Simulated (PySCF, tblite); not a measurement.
# C4H7BrGeO3: geometry, infrared bands and NMR shifts

What infrared bands and NMR shifts should C4H7BrGeO3 (`O=[C]1OC[C@@H](CBr)[O][GeH2]1`) show?

The runs use tblite 0.8.0 and PySCF 2.14.0, with density-fitted response routines of our own; the level of theory stands in each step. All values are computed, except where a source is named. Atoms are numbered from 0 throughout.

**1. The starting structure**

16 atoms, charge 0, multiplicity 1; geometry from: force field or distance geometry start.

Bonds of the start (Å): O0–C1 1.26, C1–O2 1.42, O2–C3 1.42, C3–C4 1.47, C4–C5 1.52, C5–Br6 1.93, C4–O7 1.36, O7–Ge8 1.78, Ge8–C1 1.93, C3–H9 1.11, C3–H10 1.11, C4–H11 1.14, C5–H12 1.10, C5–H13 1.13, Ge8–H14 1.56, Ge8–H15 1.55.

**2. Relaxing the molecule with GFN2-xTB**

Job settings and geometry (Å):

```
{"job": {"kind": "relax", "xc": "GFN2-xTB", "basis": "xTB"}, "charge": 0, "multiplicity": 1}
O     -2.288400     1.415200     1.778100
C     -1.452900     0.964200     0.955900
O     -0.158800     1.533700     0.836700
C      0.479900     1.169700    -0.379600
C      0.691900    -0.268100    -0.611100
C      1.703500    -0.779500     0.407600
Br     1.974100    -2.659700     0.062200
O     -0.358700    -1.101800    -0.817800
Ge    -1.911000    -0.574800    -0.122900
H      1.467800     1.670800    -0.347000
H     -0.092200     1.579800    -1.240700
H      1.276100    -0.328100    -1.584100
H      1.439400    -0.540800     1.449000
H      2.693600    -0.297300     0.134700
H     -2.849100    -0.132600    -1.283700
H     -2.622800    -1.641700     0.751300
```

The run is started by

```
$ OMP_NUM_THREADS=1 python probes_run.py task.json out
```

The driver reads the jobs from task.json and runs them one after another.

The program printed:

```text
step      E/eV     max force
  0    -825.11648    4.183
  1    -825.42115    4.755
  2    -825.55903    1.181
  3    -825.59899    0.748
  4    -825.67642    0.750
  5    -825.71156    0.681
  6    -825.75110    0.499
  7    -825.77380    0.452
  8    -825.78944    0.268
  9    -825.79914    0.239
 10    -825.80712    0.196
 11    -825.81343    0.169
 12    -825.81866    0.187
 13    -825.82318    0.153
 14    -825.82718    0.156
 15    -825.83022    0.137
 16    -825.83236    0.151
 17    -825.83430    0.130
 18    -825.83661    0.127
 19    -825.83916    0.128
 20    -825.84148    0.124
 21    -825.84353    0.127
 22    -825.84568    0.116
 23    -825.84817    0.144
 24    -825.85078    0.128
 25    -825.85329    0.129
 26    -825.85594    0.132
 27    -825.85938    0.156
 28    -825.86401    0.198
 29    -825.86931    0.203
 30    -825.87396    0.148
 31    -825.87710    0.121
 32    -825.87915    0.109
 33    -825.88079    0.134
 34    -825.88236    0.123
 35    -825.88398    0.100
 36    -825.88545    0.125
 37    -825.88667    0.116
 38    -825.88780    0.105
 39    -825.88911    0.074
 40    -825.89008    0.086
 41    -825.89146    0.091
 42    -825.89257    0.107
 43    -825.89371    0.122
 44    -825.89476    0.099
 45    -825.89576    0.109
 46    -825.89658    0.094
 47    -825.89720    0.072
 48    -825.89762    0.049
 49    -825.89787    0.045
 50    -825.89802    0.030
 51    -825.89814    0.028
 52    -825.89823    0.023
 53    -825.89830    0.027
 54    -825.89836    0.024
 55    -825.89842    0.023
 56    -825.89848    0.023
 57    -825.89853    0.014
 58    -825.89856    0.010
 59    -825.89858    0.010
```

Step by step: (not every step is listed)

```tsv
step	energy from step 0 (eV)	largest force (eV/Å)
0	0.0000	4.1826
1	-0.3047	4.7550
2	-0.4425	1.1806
3	-0.4825	0.7481
4	-0.5599	0.7499
5	-0.5951	0.6812
6	-0.6346	0.4987
7	-0.6573	0.4522
8	-0.6730	0.2682
12	-0.7022	0.1871
16	-0.7159	0.1509
20	-0.7250	0.1236
24	-0.7343	0.1280
28	-0.7475	0.1980
32	-0.7627	0.1094
36	-0.7690	0.1249
40	-0.7736	0.0856
44	-0.7783	0.0991
48	-0.7811	0.0489
52	-0.7817	0.0229
54	-0.7819	0.0244
55	-0.7819	0.0226
56	-0.7820	0.0234
57	-0.7821	0.0144
58	-0.7821	0.0100
59	-0.7821	0.0097
```

Distances of close pairs at the start and the end, largest changes first:

```tsv
bond	before (Å)	after (Å)	change (Å)
C1–Ge8	1.934	2.023	+0.088
C1–O2	1.419	1.340	-0.079
C3–C4	1.472	1.537	+0.065
O0–C1	1.256	1.196	-0.060
Ge8–H15	1.552	1.500	-0.052
C5–H13	1.135	1.089	-0.046
C4–O7	1.357	1.402	+0.045
Ge8–H14	1.557	1.519	-0.038
```

The next job starts from the end point, and lists it.

**3. Vibrational analysis with GFN2-xTB**

Job settings and geometry (Å):

```
{"job": {"kind": "ir", "xc": "GFN2-xTB", "basis": "xTB"}, "charge": 0, "multiplicity": 1}
O     -1.721205     1.194650     2.170384
C     -1.255701     0.961076     1.094046
O     -0.107140     1.534013     0.709924
C      0.426383     1.197682    -0.556312
C      0.742753    -0.300159    -0.692566
C      1.600934    -0.754667     0.482846
Br     2.202767    -2.575374     0.214502
O     -0.421178    -1.075113    -0.789873
Ge    -1.977564    -0.456603    -0.154934
H      1.333853     1.797179    -0.654963
H     -0.277062     1.473317    -1.353755
H      1.304208    -0.440297    -1.628087
H      1.025600    -0.745393     1.409142
H      2.489482    -0.132951     0.582871
H     -2.781028    -0.024672    -1.368982
H     -2.592699    -1.643744     0.524346
```

The program printed:

```text
mode    cm-1     km/mol
  1      32.8      0.61
  2      57.3      5.25
  3      70.0     10.27
  4     151.0      1.11
  5     193.7      1.79
  6     230.3      7.40
  7     278.5     17.07
  8     332.4     10.55
  9     366.7      9.97
 10     400.7     23.39
 11     421.1     18.65
 12     498.3     93.47
 13     543.4     27.04
 14     559.7     33.77
 15     586.2     19.15
 16     614.6     44.56
 17     641.9     93.02
 18     746.1     63.29
 19     791.4    252.43
 20     860.2     10.02
 21     896.2      2.81
 22     955.4      9.84
 23    1030.1    108.60
 24    1056.9     27.83
 25    1108.2     17.06
 26    1122.1    185.57
 27    1163.9      7.77
 28    1212.5     23.32
 29    1235.1     81.91
 30    1275.5      8.96
 31    1307.2     24.16
 32    1317.8      1.26
 33    1418.7      5.62
 34    1442.6     12.07
 35    1753.2    456.67
 36    1849.2    281.78
 37    2005.9    325.24
 38    2886.2     32.26
 39    2893.4     31.53
 40    2986.3     11.96
 41    2988.4      6.43
 42    3002.2      6.44
```

Which atoms move in the most intense modes:

```tsv
cm⁻¹	km/mol	atoms
498	93.5	O7 48 %, C4 14 %, Ge8 10 %
642	93.0	H14 22 %, O0 18 %, H15 17 %, C3 10 %
791	252.4	H15 49 %, H14 44 %
1030	108.6	O2 19 %, C3 14 %, C1 13 %, O7 13 %
1122	185.6	O2 41 %, C3 23 %, C1 18 %
1753	456.7	C1 58 %, O0 40 %
1849	281.8	H14 93 %
2006	325.2	H15 94 %
```

**4. NMR shieldings: PBE0/pcSseg-1**

Settings changed since step 3:

```diff
@@ -1,2 +1,2 @@
-{"job": {"kind": "ir", "xc": "GFN2-xTB", "basis": "xTB"}, "charge": 0, "multiplicity": 1}
+{"job": {"kind": "nmr", "xc": "PBE0", "basis": "pcSseg-1"}, "charge": 0, "multiplicity": 1}
 O     -1.721205     1.194650     2.170384
```

With the program's defaults for keys left out, this is: GIAO PBE0/pcSseg-1 NMR shielding, non-relativistic, gas phase.

The program printed:

```text
coarse grid: 68312 points
cycle   1  E = -5031.6730259893  dE = -3.298e-01  |g| = 1.556e+00  |ddm| = 3.907e+00
cycle   2  E = -5030.9138694699  dE =  7.592e-01  |g| = 2.449e+00  |ddm| = 2.536e+00
cycle   3  E = -5031.9080780434  dE = -9.942e-01  |g| = 5.171e-01  |ddm| = 2.034e+00
cycle   4  E = -5031.9468150737  dE = -3.874e-02  |g| = 2.304e-01  |ddm| = 3.978e-01
cycle   5  E = -5031.9547780085  dE = -7.963e-03  |g| = 6.785e-02  |ddm| = 1.714e-01
cycle   6  E = -5031.9555090062  dE = -7.310e-04  |g| = 1.689e-02  |ddm| = 5.126e-02
cycle   7  E = -5031.9555470713  dE = -3.807e-05  |g| = 5.161e-03  |ddm| = 1.580e-02
cycle   8  E = -5031.9555511500  dE = -4.079e-06  |g| = 1.721e-03  |ddm| = 4.310e-03
final grid: 142176 points
cycle   9  E = -5031.9556281855  dE =  8.956e-07  |g| = 2.956e-03  |ddm| = 3.544e-03
cycle  10  E = -5031.9556241649  dE =  4.021e-06  |g| = 5.589e-03  |ddm| = 4.925e-03
cycle  11  E = -5031.9556296055  dE = -5.441e-06  |g| = 6.300e-04  |ddm| = 3.406e-03
cycle  12  E = -5031.9556296679  dE = -6.240e-08  |g| = 6.973e-05  |ddm| = 3.730e-04
cycle  13  E = -5031.9556296688  dE = -8.231e-10  |g| = 1.167e-05  |ddm| = 6.015e-05
converged SCF energy = -5031.9556296688

GIAO shielding tensors (ppm)
atom      isotropic    diamagn.    paramagn.     s11        s22        s33       span
  0 O     -206.295     398.741    -605.036   -594.636   -258.033    233.784    828.420
  1 C        7.268     249.758    -242.491    -89.534     48.254     63.083    152.617
  2 O       85.452     399.191    -313.739   -171.606    192.345    235.616    407.222
  3 C      113.754     248.540    -134.786     92.378    110.639    138.246     45.867
  4 C      107.311     244.291    -136.980     94.361    107.777    119.794     25.432
  5 C      138.126     245.806    -107.680    110.274    147.136    156.969     46.695
  6 Br    2350.851    3120.856    -770.005   1906.919   2122.119   3023.513   1116.594
  7 O      301.520     401.614    -100.094    266.990    290.646    346.924     79.934
  8 Ge    1428.579    2756.027   -1327.448   1248.495   1451.891   1585.351    336.856
  9 H       27.278      29.811      -2.533     23.151     26.399     32.285      9.135
 10 H       27.036      30.644      -3.608     24.139     25.167     31.802      7.663
 11 H       27.488      30.334      -2.845     24.224     26.398     31.843      7.619
 12 H       28.061      29.506      -1.444     21.138     27.842     35.204     14.066
 13 H       28.270      29.157      -0.887     20.140     29.494     35.175     15.035
 14 H       25.994      27.763      -1.770     19.155     21.438     37.388     18.234
 15 H       26.431      27.997      -1.565     19.416     22.287     37.590     18.174
```

Run time: 1.9 min. Hardware: 1 thread of Arm Neoverse N1, shared host; peak memory 1.1 GiB.

Shifts follow as δ = σ(reference) − σ, with reference shieldings (ppm) from runs at the same level and on the same kind of geometry: 1H TMS 31.72, 13C TMS 186.9, 17O H2O 336.1, 73Ge GeMe4 1331, 79Br HBr 2622. The references are single molecules in the gas phase, so shifts against H2O, NH3, PH3, H3PO4 or CFCl3 are not on the usual liquid scales and can be off by tens of ppm.

```tsv
atoms	environment	σ (ppm)	δ (ppm)
C1	carbonyl carbon	7.3	179.7
C4	sp3 CH bonded to O	107.3	79.6
C3	sp3 CH2 bonded to O	113.8	73.2
C5	sp3 CH2 bonded to Br	138.1	48.8
H14	hydrogen on a germanium bonded to C, O, in a 6-membered ring	25.99	5.72
H15	hydrogen on a germanium bonded to C, O, in a 6-membered ring	26.43	5.29
H10	hydrogen on an sp3 CH2 bonded to O	27.04	4.68
H9	hydrogen on an sp3 CH2 bonded to O	27.28	4.44
H11	hydrogen on an sp3 CH bonded to O	27.49	4.23
H12	hydrogen on an sp3 CH2 bonded to Br	28.06	3.66
H13	hydrogen on an sp3 CH2 bonded to Br	28.27	3.45
O0	ester carbonyl oxygen	-206.3	542.4
O2	ester alkoxy oxygen	85.5	250.6
O7	oxygen bonded to C, Ge, in a 6-membered ring	301.5	34.6
Br6	bromine bonded to C	2351	271
Ge8	germanium bonded to C, O, 2 H, in a 6-membered ring	1429	-98
```

The run also stored atomic charges by several schemes (e):

```tsv
atoms	Mulliken	IAO	Hirshfeld	ESP fit
O0	-0.35	-0.40	-0.25	-0.45
C1	0.25	0.30	0.12	0.47
O2	-0.42	-0.32	-0.10	-0.26
C3	0.04	-0.09	0.00	-0.17
C4	0.04	0.08	0.02	0.34
C5	-0.14	-0.31	-0.06	-0.84
Br6	-0.15	-0.05	-0.05	-0.03
O7	-0.69	-0.62	-0.25	-0.44
Ge8	0.62	0.76	0.42	0.42
```

Mayer bond orders: O0–C1 1.95, C1–O2 1.02, O2–C3 0.85, C3–C4 1.02, C4–C5 0.95, C5–Br6 1.02, C4–O7 0.92, O7–Ge8 0.79, Ge8–C1 0.82.

Ring of atoms C1, O2, C3, C4, O7, Ge8: NICS(0) -2.1, NICS(1) -2.3, NICS(1)zz -0.4 ppm (means of both faces).

**5. Results**

| quantity | value |
| --- | --- |
| strongest single infrared mode (GFN2-xTB) | 1753 cm⁻¹, 457 km/mol |
| zero-point energy (GFN2-xTB) | 64.7 kcal/mol |
| 13C shifts against TMS (PBE0/pcSseg-1) | 179.7, 79.6, 73.2, 48.8 ppm |
| 1H shifts against TMS (PBE0/pcSseg-1) | 5.72, 5.29, 4.68, 4.44, 4.23, 3.66, 3.45 ppm |
| 17O shifts against H2O (PBE0/pcSseg-1) | 542.4, 250.6, 34.6 ppm |
| 79Br shifts against HBr (PBE0/pcSseg-1) | 271 ppm |
| 73Ge shifts against GeMe4 (PBE0/pcSseg-1) | -98 ppm |

What this shows: The optimisation took 59 steps and gained 0.782 eV; among the close pairs (by a distance rule), C1–Ge8 changed most, from 1.934 to 2.023 Å. All 42 modes are real, so the xTB geometry is a minimum. The strongest single mode, at 1753 cm⁻¹, moves mainly C1 and O0. Unscaled tight-binding wavenumbers are off by several per cent, some by more. Its intensities can rank the bands wrongly. C5 stands next to heavy halogen, whose spin-orbit shielding this run leaves out, so the computed shift lies too far downfield, most of all for carbon beside Br or I. At PBE0/pcSseg-1: Shielding is most anisotropic at Br6 (span 1117 ppm, paramagnetic term -770 ppm). Spin-orbit coupling is left out, which matters for shieldings and couplings at and beside the heavy atoms.
